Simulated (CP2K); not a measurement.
# PM6 run of SiHSOF2 (SMILES O[Si](F)(F)[S]), part 2 of 2

CP2K 2026.2. Earlier steps stand in the parts before.

## Step 3: The distorted shape, same level

File molecule.xyz:

```xyz
6

O     -0.986631    -0.108424     1.079259
Si     0.306707     0.115286    -0.217677
F      1.652680    -0.099515     0.422847
F      0.306933    -1.594890    -0.870574
S      0.123733     1.449556    -1.573538
H     -1.342305     0.548947     1.230844
```

File job.py:

```python
import numpy as np
from ase.io import read
from ase.calculators.cp2k import CP2K

atoms = read("molecule.xyz")
atoms.set_cell([13.0, 13.0, 12.8])
atoms.center()
template = """
&FORCE_EVAL
   METHOD QUICKSTEP
   &DFT
      MULTIPLICITY 2
      SPIN_POLARIZED T
      &QS
         METHOD PM6
         EPS_DEFAULT 1.0E-10
         &SE
            &COULOMB
               CUTOFF [angstrom] 50
               RC_RANGE [angstrom] 0
            &END COULOMB
            &EXCHANGE
               CUTOFF [angstrom] 50
               RC_RANGE [angstrom] 0
            &END EXCHANGE
         &END SE
      &END QS
      &POISSON
         PERIODIC NONE
         POISSON_SOLVER ANALYTIC
      &END POISSON
      &SCF
         SCF_GUESS ATOMIC
         EPS_SCF 1.0E-06
         MAX_SCF 100
         ADDED_MOS 2
         &DIAGONALIZATION
            ALGORITHM STANDARD
         &END DIAGONALIZATION
         &MIXING
            METHOD DIRECT_P_MIXING
            ALPHA 0.4
         &END MIXING
      &END SCF
      &PRINT
         &MOMENTS
            PERIODIC F
            REFERENCE COM
            MAX_MOMENT 1
         &END MOMENTS
         &MO ON
            ENERGIES T
            OCCUPATION_NUMBERS T
            NDIGITS 6
            &EACH
               QS_SCF 0
            &END EACH
            ADD_LAST NUMERIC
         &END MO
         &HIRSHFELD OFF
         &END HIRSHFELD
      &END PRINT
   &END DFT
   &SUBSYS
   &END SUBSYS
&END FORCE_EVAL
"""
calculator = CP2K(command="cp2k.psmp -s", label="calc", inp=template, basis_set=None, basis_set_file=None, potential_file=None, pseudo_potential=None, xc=None, cutoff=None, max_scf=None, charge=None, uks=False,
            force_eval_method=None, print_level="LOW", poisson_solver=None, stress_tensor=False)
atoms.calc = calculator
e = atoms.get_potential_energy()
f = atoms.get_forces()
print(f"energy = {e:.6f} eV")
print("forces (eV/angstrom):")
for s, v in zip(atoms.get_chemical_symbols(), f):
    print(f"{s:2s} {v[0]:10.5f} {v[1]:10.5f} {v[2]:10.5f}")
```

The run is started by

```bash
$ OMP_NUM_THREADS=1 python job.py
```

Standard output:

```text
energy = -1497.328622 eV
forces (eV/angstrom):
O     5.21178   -2.13585   -4.44075
Si   -2.45376   -9.19705    2.92930
F     0.57833    0.76036    0.19144
F    -0.22505    4.94762    1.40294
S    -0.18133    2.09463   -1.95061
H    -2.92996    3.53028    1.86767
```

calc.out:

```text
CP2K| version string:                                       CP2K version 2026.2
 CP2K| Input file name                                                  calc.inp

 GLOBAL| Basis set file name                                           BASIS_SET
 GLOBAL| Potential file name                                           POTENTIAL
 GLOBAL| Coordinate file name                                      __STD_INPUT__
 GLOBAL| Method name                                                        CP2K
 GLOBAL| Project name                                                       calc
 GLOBAL| Run type                                                   ENERGY_FORCE
 GLOBAL| FFT library                                                       FFTW3
 GLOBAL| Diagonalization library                                       ScaLAPACK
 GLOBAL| Global print level                                                  LOW
 GLOBAL| Total number of message passing processes                             1
 GLOBAL| Number of threads for this process                                    1
 GLOBAL| CPU model name                          Intel(R) Xeon(R) Platinum 8488C

 GENERATE|  Preliminary Number of Bonds generated:                             0
 GENERATE|  Achieved consistency in connectivity generation.

 *** WARNING in qs_kind_types.F:2264 :: Information provided in the input ***
 *** file regarding BASIS for KIND <O> will be ignored!                   ***

 *** WARNING in qs_kind_types.F:2264 :: Information provided in the input ***
 *** file regarding BASIS for KIND <Si> will be ignored!                  ***

 *** WARNING in qs_kind_types.F:2264 :: Information provided in the input ***
 *** file regarding BASIS for KIND <F> will be ignored!                   ***

 *** WARNING in qs_kind_types.F:2264 :: Information provided in the input ***
 *** file regarding BASIS for KIND <S> will be ignored!                   ***

 *** WARNING in qs_kind_types.F:2264 :: Information provided in the input ***
 *** file regarding BASIS for KIND <H> will be ignored!                   ***

                                   2008 - 2015

 SEMIEMPIRICAL|                             Coulomb Integral cutoff/taper values
 SEMIEMPIRICAL| Cutoff [a.u.]                                             94.486
 SEMIEMPIRICAL| Taper  [a.u.]                                             94.486
 SEMIEMPIRICAL| Range  [a.u.]                                              0.000

 SEMIEMPIRICAL|                            Exchange Integral cutoff/taper values
 SEMIEMPIRICAL| Cutoff [a.u.]                                             94.486
 SEMIEMPIRICAL| Taper  [a.u.]                                             94.486
 SEMIEMPIRICAL| Range  [a.u.]                                              0.000

 TOTAL NUMBERS AND MAXIMUM NUMBERS

  Total number of            - Atomic kinds:                                   5
                             - Atoms:                                          6
                             - Shell sets:                                    13
                             - Shells:                                        13
                             - Primitive Cartesian functions:                 78
                             - Cartesian basis functions:                     33
                             - Spherical basis functions:                     31

  Maximum angular momentum of the orbital basis functions:                     2

 SCF PARAMETERS         Density guess:                                    ATOMIC
                        --------------------------------------------------------
                        max_scf:                                             100
                        max_scf_history:                                       0
                        max_diis:                                              4
                        --------------------------------------------------------
                        eps_scf:                                        1.00E-06
                        eps_scf_history:                                0.00E+00
                        eps_diis:                                       1.00E-01
                        eps_eigval:                                     1.00E-05
                        --------------------------------------------------------
                        level_shift [a.u.]:                             0.000000
                        added MOs                                         2    2
                        --------------------------------------------------------
                        Mixing method:                           DIRECT_P_MIXING
                        --------------------------------------------------------
                        No outer SCF

 Extrapolation method: initial_guess

 Spin 1

 Number of electrons:                                                         16
 Number of occupied orbitals:                                                 16
 Number of molecular orbitals:                                                18

 Spin 2

 Number of electrons:                                                         15
 Number of occupied orbitals:                                                 15
 Number of molecular orbitals:                                                17

 Number of orbital functions:                                                 31
 Number of independent orbital functions:                                     31

 SCF WAVEFUNCTION OPTIMIZATION

  Step     Update method      Time    Convergence         Total energy    Change
  ------------------------------------------------------------------------------
     1 P_Mix/Diag. 0.40E+00    0.0     0.64732687       -50.4277408301 -5.04E+01
     2 P_Mix/Diag. 0.40E+00    0.0     0.38372312       -52.0263315811 -1.60E+00
     3 P_Mix/Diag. 0.40E+00    0.0     0.22973113       -53.1025481286 -1.08E+00
     4 P_Mix/Diag. 0.40E+00    0.0     0.13869220       -53.8090413081 -7.06E-01
     5 P_Mix/Diag. 0.40E+00    0.0     0.08461748       -54.2629479620 -4.54E-01
     6 DIIS/Diag.  0.66E-02    0.0     0.08447590       -54.5501580461 -2.87E-01
     7 DIIS/Diag.  0.20E-02    0.0     0.00163604       -55.0242615894 -4.74E-01
     8 DIIS/Diag.  0.20E-02    0.0     0.03034460       -55.0242746236 -1.30E-05
     9 DIIS/Diag.  0.42E-02    0.0     0.02197123       -55.0225983136  1.68E-03
    10 DIIS/Diag.  0.11E-02    0.0     0.00391733       -55.0246939305 -2.10E-03
    11 DIIS/Diag.  0.96E-03    0.0     0.00600532       -55.0247479938 -5.41E-05
    12 DIIS/Diag.  0.95E-03    0.0     0.01407198       -55.0247988906 -5.09E-05
    13 DIIS/Diag.  0.90E-03    0.0     0.01487142       -55.0248935354 -9.46E-05
    14 DIIS/Diag.  0.86E-03    0.0     0.01353602       -55.0249741447 -8.06E-05
    15 DIIS/Diag.  0.82E-03    0.0     0.02192505       -55.0250403128 -6.62E-05
    16 DIIS/Diag.  0.78E-03    0.0     0.04735595       -55.0251397958 -9.95E-05
    17 DIIS/Diag.  0.66E-03    0.0     0.01472296       -55.0253269428 -1.87E-04
    18 DIIS/Diag.  0.63E-03    0.0     0.03684629       -55.0253792030 -5.23E-05
    19 DIIS/Diag.  0.54E-03    0.0     0.06353537       -55.0254999231 -1.21E-04
    20 DIIS/Diag.  0.37E-03    0.0     0.03704154       -55.0256702293 -1.70E-04
    21 DIIS/Diag.  0.25E-03    0.0     0.00944799       -55.0257402407 -7.00E-05
    22 DIIS/Diag.  0.25E-03    0.0     0.03263246       -55.0257542707 -1.40E-05
    23 DIIS/Diag.  0.28E-03    0.0     0.00213720       -55.0257863842 -3.21E-05
    24 DIIS/Diag.  0.24E-03    0.0     0.00940814       -55.0257872734 -8.89E-07
    25 DIIS/Diag.  0.22E-03    0.0     0.00821709       -55.0257963109 -9.04E-06
    26 DIIS/Diag.  0.19E-03    0.0     0.00361365       -55.0258037485 -7.44E-06
    27 DIIS/Diag.  0.14E-03    0.0     0.00185914       -55.0258089028 -5.15E-06
    28 DIIS/Diag.  0.11E-03    0.0     0.00390561       -55.0258105548 -1.65E-06
    29 DIIS/Diag.  0.72E-04    0.0     0.00202044       -55.0258127890 -2.23E-06
    30 DIIS/Diag.  0.62E-04    0.0     0.00284097       -55.0258140057 -1.22E-06
    31 DIIS/Diag.  0.50E-04    0.0     0.00344291       -55.0258150119 -1.01E-06
    32 DIIS/Diag.  0.35E-04    0.0     0.00225197       -55.0258158742 -8.62E-07
    33 DIIS/Diag.  0.24E-04    0.0     0.00087717       -55.0258162698 -3.96E-07
    34 DIIS/Diag.  0.20E-04    0.0     0.00128192       -55.0258163951 -1.25E-07
    35 DIIS/Diag.  0.14E-04    0.0     0.00101352       -55.0258165551 -1.60E-07
    36 DIIS/Diag.  0.10E-04    0.0     0.00132459       -55.0258166488 -9.37E-08
    37 DIIS/Diag.  0.72E-05    0.0     0.00108044       -55.0258167297 -8.09E-08
    38 DIIS/Diag.  0.56E-05    0.0     0.00030927       -55.0258167619 -3.22E-08
    39 DIIS/Diag.  0.45E-05    0.0     0.00029709       -55.0258167665 -4.61E-09
    40 DIIS/Diag.  0.31E-05    0.0     0.00015464       -55.0258167697 -3.17E-09
    41 DIIS/Diag.  0.30E-05    0.0     0.00014748       -55.0258167705 -8.48E-10
    42 DIIS/Diag.  0.26E-05    0.0     0.00004018       -55.0258167705 -1.94E-11
    43 DIIS/Diag.  0.22E-05    0.0     0.00002385       -55.0258167707 -1.21E-10
    44 DIIS/Diag.  0.20E-05    0.0     0.00003474       -55.0258167708 -1.77E-10
    45 DIIS/Diag.  0.16E-05    0.0     0.00005238       -55.0258167715 -6.39E-10
    46 DIIS/Diag.  0.13E-05    0.0     0.00007501       -55.0258167721 -6.22E-10
    47 DIIS/Diag.  0.10E-05    0.0     0.00004267       -55.0258167727 -6.15E-10
    48 DIIS/Diag.  0.86E-06    0.0     0.00001495       -55.0258167730 -2.62E-10
    49 DIIS/Diag.  0.80E-06    0.0     0.00002427       -55.0258167731 -9.26E-11
    50 DIIS/Diag.  0.71E-06    0.0     0.00004241       -55.0258167732 -1.13E-10
    51 DIIS/Diag.  0.53E-06    0.0     0.00003775       -55.0258167733 -1.63E-10
    52 DIIS/Diag.  0.43E-06    0.0     0.00001994       -55.0258167734 -1.03E-10
    53 DIIS/Diag.  0.42E-06    0.0     0.00001891       -55.0258167735 -3.92E-11
    54 DIIS/Diag.  0.46E-06    0.0     0.00003214       -55.0258167735 -2.68E-11
    55 DIIS/Diag.  0.40E-06    0.0     0.00001093       -55.0258167735  4.24E-11
    56 DIIS/Diag.  0.41E-06    0.0     0.00000433       -55.0258167735 -2.11E-11
    57 DIIS/Diag.  0.42E-06    0.0     0.00000048       -55.0258167735 -9.03E-12

  *** SCF run converged in    57 steps ***

  Core-core repulsion energy [eV]:                           1936.43704030376898
  Core Hamiltonian energy [eV]:                             -2509.61749201076509
  Two-electron integral energy [eV]:                        -1848.29634107430411
  Electronic energy [eV]:                                   -3433.76566254791715

  Total energy [eV]:                                        -1497.32862224414816

  Atomic reference energy [eV]:                              1488.92061676767275
  Heat of formation [kcal/mol]:                              -193.89322782325181

 MO| ALPHA EIGENVALUES AND OCCUPATION NUMBERS
 MO|
 MO|  Index      Eigenvalue [a.u.]        Eigenvalue [eV]             Occupation
 MO|      1              -1.540109             -41.908504               1.000000
 MO|      2              -1.400714             -38.115354               1.000000
 MO|      3              -1.169671             -31.828361               1.000000
 MO|      4              -1.123558             -30.573559               1.000000
 MO|      5              -0.664391             -18.078998               1.000000
 MO|      6              -0.619445             -16.855962               1.000000
[... 10 lines of this table left out ...]
 MO|     17              -0.037094              -1.009367               0.000000
 MO|     18              -0.021399              -0.582285               0.000000
 MO| Sum:                                                              16.000000
 MO| E(Fermi):           -0.408475 a.u.        -11.115177 eV
 MO| Band gap:            0.371382 a.u.         10.105810 eV

 MO| BETA EIGENVALUES AND OCCUPATION NUMBERS
 MO|
 MO|  Index      Eigenvalue [a.u.]        Eigenvalue [eV]             Occupation
 MO|      1              -1.539263             -41.885468               1.000000
 MO|      2              -1.400733             -38.115889               1.000000
 MO|      3              -1.168275             -31.790374               1.000000
 MO|      4              -0.965867             -26.282567               1.000000
 MO|      5              -0.660044             -17.960716               1.000000
 MO|      6              -0.617775             -16.810519               1.000000
[... 9 lines of this table left out ...]
 MO|     16              -0.149243              -4.061107               0.000000
 MO|     17              -0.030250              -0.823153               0.000000
 MO| Sum:                                                              15.000000
 MO| E(Fermi):           -0.393418 a.u.        -10.705457 eV
 MO| Band gap:            0.244175 a.u.          6.644350 eV

 SE_DIPOLE| Dipole type                                             non-periodic
 SE_DIPOLE| Moment [a.u.]           0.10447906      -2.09175436       0.60336956
 SE_DIPOLE| Moment [Debye]          0.26555927      -5.31670876       1.53361231
 SE_DIPOLE| Derivative [a.u.]       0.00000000       0.00000000       0.00000000

 ENERGY| Total FORCE_EVAL ( QS ) energy [hartree]            -55.025816773499564

 -------------------------------------------------------------------------------
 -                                                                             -
 -                                T I M I N G                                  -
 -                                                                             -
 -------------------------------------------------------------------------------
 SUBROUTINE                       CALLS  ASD         SELF TIME        TOTAL TIME
                                MAXIMUM       AVERAGE  MAXIMUM  AVERAGE  MAXIMUM
 CP2K                                 1  1.0    0.029    0.029    0.194    0.194
 qs_forces                            1  2.0    0.000    0.000    0.153    0.153
 qs_energies                          1  3.0    0.000    0.000    0.150    0.150
 scf_env_do_scf                       1  4.0    0.000    0.000    0.148    0.148
 scf_env_do_scf_inner_loop           57  5.0    0.002    0.002    0.148    0.148
 qs_scf_new_mos                      57  6.0    0.001    0.001    0.111    0.111
 calculate_dm_sparse                114  7.0    0.000    0.000    0.061    0.061
 cp_dbcsr_plus_fm_fm_t              114  8.0    0.001    0.001    0.061    0.061
 dbcsr_multiply_generic             114  9.0    0.003    0.003    0.045    0.045
 rebuild_ks_matrix                   58  6.9    0.000    0.000    0.032    0.032
 build_se_fock_matrix                58  7.9    0.001    0.001    0.032    0.032
 qs_ks_update_qs_env                 57  6.0    0.000    0.000    0.031    0.031
 make_m2s                           228 10.0    0.002    0.002    0.026    0.026
 eigensolver_simple                 114  7.0    0.002    0.002    0.022    0.022
 build_fock_matrix_coulomb           58  8.9    0.006    0.006    0.022    0.022
 -------------------------------------------------------------------------------

 -------------------------------------------------------------------------------
```

Run time: 1.5 s. Hardware: 1 thread of Intel Xeon Platinum 8488C (Sapphire Rapids), shared host; peak memory 0.19 GiB.

## Step 4: Results

This closing draws on all 2 parts.

At PM6:

```
                                           quantity            value
                          first shape: total energy     -55.10537 Eh
                         first shape: dipole moment           3.00 D
    first shape: HOMO energy (highest over α and β)         -9.72 eV
     first shape: LUMO energy (lowest over α and β)         -3.15 eV
                     first shape: heat of formation  -243.8 kcal/mol
                      distorted shape: total energy     -55.02582 Eh
                     distorted shape: dipole moment           5.54 D
distorted shape: HOMO energy (highest over α and β)        -10.71 eV
 distorted shape: LUMO energy (lowest over α and β)         -4.06 eV
                 distorted shape: heat of formation  -193.9 kcal/mol
             energy change with the atoms displaced         2.165 eV
```

With the atoms displaced the energy rises by 2.16 eV (209 kJ/mol). The first shape isn't relaxed at this level, so the change isn't measured from a minimum.
